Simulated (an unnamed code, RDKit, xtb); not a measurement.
# C6H8SSi: which of the isomers drawn lies lowest?, part 2 of 2

A sample of isomers of C6H8SSi is drawn. Aim: find which of them has the lowest free energy at 298.15 K, then its properties. The sample is small against all isomers, and the most stable one of this formula need not be in it.

xtb, the unnamed code and PySCF; isolated molecules. Earlier steps stand in the parts before.

**10. c534a at MP2/def2-TZVPP**

File input.yaml:

```yaml
crystal:
  periodic: [false, false, false]
  atoms:
    - {symbol: C, position_ang: [-0.265303, 1.077439, -0.344174]}
    - {symbol: C, position_ang: [-1.289426, 0.157826, -0.661659]}
    - {symbol: C, position_ang: [-1.076738, -0.851166, -1.612752]}
    - {symbol: C, position_ang: [0.165161, -0.956853, -2.260221]}
    - {symbol: C, position_ang: [1.195026, -0.054018, -1.951078]}
    - {symbol: C, position_ang: [0.981089, 0.953914, -0.998106]}
    - {symbol: S, position_ang: [-1.975583, 1.892425, 2.422910]}
    - {symbol: Si, position_ang: [-0.551093, 2.468213, 0.895941]}
    - {symbol: H, position_ang: [-1.263209, 0.797979, 2.815265]}
    - {symbol: H, position_ang: [0.779992, 2.876509, 1.470122]}
    - {symbol: H, position_ang: [-1.196208, 3.676038, 0.274283]}
    - {symbol: H, position_ang: [-2.259626, 0.229581, -0.143549]}
    - {symbol: H, position_ang: [-1.883740, -1.561841, -1.848853]}
    - {symbol: H, position_ang: [0.333073, -1.750006, -3.004968]}
    - {symbol: H, position_ang: [2.172105, -0.138905, -2.451148]}
    - {symbol: H, position_ang: [1.800862, 1.650673, -0.757018]}
basis:
  gaussian: {orbitals: def2-TZVPP}
correlation: {method: mp2, frozen_orbitals: {H: 0, C: 1, S: 5, Si: 5}}
```

Run with:

```sh
$ dft run input.yaml --threads 4 --pin off --max-ram 7830MiB --events-out events.jsonl --progress --plain --runs-dir runs
```

The program printed:

```text
Warning: RAYON_NUM_THREADS=4 ignored (pool sized by the plan → 4); use --threads N
Functional definition: HF
  name "HF"
  exchange = exact_x
  correlation = 0
2263 factors; integrals over basis functions are off by at most 7.6e-4 eV
mean field evaluation 1: about -24987.3008 eV, gradient 3.9e1 eV
mean field evaluation 2: about -24987.7855 eV, gradient 3.9e1 eV
mean field evaluation 4: about -24992.6823 eV, gradient 5.3e0 eV
mean field evaluation 8: about -24992.7788 eV, gradient 3.1e-1 eV
mean field -24992.77931726 eV, -918.4676991951 hartree, gradient 3.7e-6 eV, S^2 0.000000; 0 other end points of the search recorded, 0 dependent functions left out; unrestricted orbitals would lower it
mean field evaluation 16: about -24992.8379 eV, gradient 2.9e0 eV
16 core orbitals not correlated: weight in the atoms' cores, before any rotation towards them, 1.000 or more for the frozen orbitals, at most 0.000 for the correlated occupied ones
reference -24992.77931726 eV, -918.4676991951 hartree; 21, 21 occupied and 345, 345 virtual orbitals, 2263 factors
second order -33.93954781 eV of doubles, -0.00000000 eV of singles
Total energy: -25026.71886507 eV, -919.7149545720 hartree
```

It took 16 s on 4 threads of Arm Neoverse V1, shared host; peak memory 1.6 GiB.

**11. c367b at CCSD(T)/def2-SVP**

File input.yaml:

```yaml
crystal:
  periodic: [false, false, false]
  atoms:
    - symbol: C
      position_ang: [-0.827737, 2.848354, 2.029576]
    - symbol: C
      position_ang: [-1.410805, 2.456821, 0.873921]
    - symbol: C
      position_ang: [-0.926664, 1.451408, -0.056055]
    - symbol: C
      position_ang: [-1.529380, 1.050370, -1.247726]
    - symbol: C
      position_ang: [-0.803911, 0.040588, -1.935980]
    - symbol: C
      position_ang: [0.365122, -0.349221, -1.285236]
    - symbol: S
      position_ang: [0.554762, 0.553557, 0.194127]
    - symbol: Si
      position_ang: [1.601864, -1.640990, -1.843769]
    - symbol: H
      position_ang: [-1.284106, 3.623707, 2.661573]
    - symbol: H
      position_ang: [0.120378, 2.407791, 2.378999]
    - symbol: H
      position_ang: [-2.360643, 2.928731, 0.567135]
    - symbol: H
      position_ang: [-2.474204, 1.486132, -1.602376]
    - symbol: H
      position_ang: [-1.124101, -0.398997, -2.891523]
    - symbol: H
      position_ang: [1.716758, -2.760468, -0.844503]
    - symbol: H
      position_ang: [1.112448, -2.188674, -3.154983]
    - symbol: H
      position_ang: [2.971679, -1.045718, -2.028224]
basis:
  gaussian: {orbitals: def2-SVP}
correlation: {method: ccsd_t, frozen_orbitals: {H: 0, C: 1, S: 5, Si: 5}}
```

Run with:

```sh
$ dft run input.yaml --threads 4 --pin off --max-ram 7830MiB --events-out events.jsonl --progress --plain --runs-dir runs
```

The program printed, cut to the lines that bear on the results:

```text
Warning: RAYON_NUM_THREADS=4 ignored (pool sized by the plan → 4); use --threads N
Functional definition: HF
  name "HF"
[...]
1613 factors; integrals over basis functions are off by at most 1.2e-3 eV
[...]
mean field -24977.38798088 eV, -917.9020780158 hartree, gradient 2.0e-6 eV, S^2 0.000000; 0 other end points of the search recorded, 0 dependent functions left out; unrestricted orbitals would lower it
16 core orbitals not correlated: weight in the atoms' cores, before any rotation towards them, 1.000 or more for the frozen orbitals, at most 0.000 for the correlated occupied ones
reference -24977.38798088 eV, -917.9020780158 hartree; 21, 21 occupied and 123, 123 virtual orbitals, 1613 factors
second order -27.88506841 eV of doubles, -0.00000000 eV of singles
cycle   1  -28.51485729 eV  change   -6.3e-1 eV  update   1.4e-1
[...]
cycle  10  -29.64869071 eV  change    4.4e-5 eV  update   3.5e-5
perturbative correction -1.31451955 eV, -0.0483077025 hartree
Total energy: -25008.35119115 eV, -919.0399550054 hartree
```

Wall time 50 s (4 threads of Arm Neoverse V1, shared host); peak memory 1.6 GiB.

For c534a, c367b, c996a the log finds that unrestricted Hartree-Fock orbitals lie lower, a sign to watch the closed-shell reference there.

**12. Free energies and the winner**

Energies in kcal/mol from c534a; G adds the thermal terms to the CCSD(T)/def2-SVP + MP2/def2-TZVPP - MP2/def2-SVP energy. The columns left of the relaxed level are at the tight-binding geometries.

| label | SMILES | spin | GFN2-xTB | HF/STO-3G | r2SCAN-D4/def2-SVP | PBE-D3(BJ)/def2-SVP | HF/def2-SVP | MP2/def2-SVP | CCSD(T)/def2-SVP + MP2/def2-TZVPP - MP2/def2-SVP | G | share at equilibrium | T1 |
| --- | --- | --- | --- | --- | --- | --- | --- | --- | --- | --- | --- | --- |
| c534a | S[SiH2]c1ccccc1 | singlet | 0.0 | 0.0 | 0.0 | 0.0 | 0.0 | 0.0 | 0.0 | 0.0 | 100.0 % | 0.011 |
| c367b | C=Cc1ccc([SiH3])s1 | singlet | 31.7 | 33.5 | 38.4 | 37.5 | 48.0 | 38.1 | 36.5 | 34.8 | < 0.1 % | 0.013 |
| c996a | C=Cc1csc([SiH3])c1 | singlet | 33.2 | 34.4 | 40.2 | 39.2 | 48.7 | 39.6 | 37.1 | 35.3 | < 0.1 % | 0.013 |

Lowest found: c534a, `S[SiH2]c1ccccc1`, a singlet. Bond lengths: C1–C2 1.413 Å, C2–C3 1.403 Å, C3–C4 1.405 Å, C4–C5 1.404 Å, C1–C6 1.413 Å, C5–C6 1.404 Å, C1–Si8 1.885 Å, S7–Si8 2.166 Å, S7–H9 1.364 Å, Si8–H10 1.506 Å, Si8–H11 1.504 Å, C2–H12 1.102 Å, C3–H13 1.101 Å, C4–H14 1.101 Å, C5–H15 1.101 Å, C6–H16 1.103 Å. Some angles: C1–C2–C3 120.7°, C2–C1–C6 118.6°, C2–C1–Si8 121.2°, C6–C1–Si8 120.2°, C2–C3–C4 120.0°, C3–C4–C5 119.9°, C4–C5–C6 120.0°, C1–C6–C5 120.8°, C1–Si8–S7 111.5°, C1–C2–H12 119.4°.

```xyz
16

C    -0.2653    1.0774   -0.3442
C    -1.2894    0.1578   -0.6617
C    -1.0767   -0.8512   -1.6128
C     0.1652   -0.9569   -2.2602
C     1.1950   -0.0540   -1.9511
C     0.9811    0.9539   -0.9981
S    -1.9756    1.8924    2.4229
Si   -0.5511    2.4682    0.8959
H    -1.2632    0.7980    2.8153
H     0.7800    2.8765    1.4701
H    -1.1962    3.6760    0.2743
H    -2.2596    0.2296   -0.1435
H    -1.8837   -1.5618   -1.8489
H     0.3331   -1.7500   -3.0050
H     2.1721   -0.1389   -2.4511
H     1.8009    1.6507   -0.7570
```

**13. Outcome**

What follows sums up all 2 parts.

| quantity | value |
| --- | --- |
| lowest structure found | S[SiH2]c1ccccc1, singlet |
| next finalist | C=Cc1ccc([SiH3])s1, singlet, 34.8 kcal/mol higher in G |
| share at equilibrium, among the finalists | 100.0 % |
| funnel | 22 starts, 21 minima at GFN2-xTB, 6 screening runs, 3 relaxed, 3 ranked |

`S[SiH2]c1ccccc1` comes out lowest. The margin of 34.8 kcal/mol over the next finalist is beyond the usual error of the last level; it says nothing of structures that weren't ranked. GFN2-xTB, HF/STO-3G, r2SCAN-D4/def2-SVP, PBE-D3(BJ)/def2-SVP, HF/def2-SVP and MP2/def2-SVP already put its bonding pattern lowest among the structures in one piece. Lowest found is not proven lowest: the search is finite, and each finalist counts with one conformer. Only 14 drawn patterns were tried, so whole families of isomers are missing, and the result ranks this sample alone. The lowest isomer need not be the one that is made and kept in a bottle, which depends on barriers.
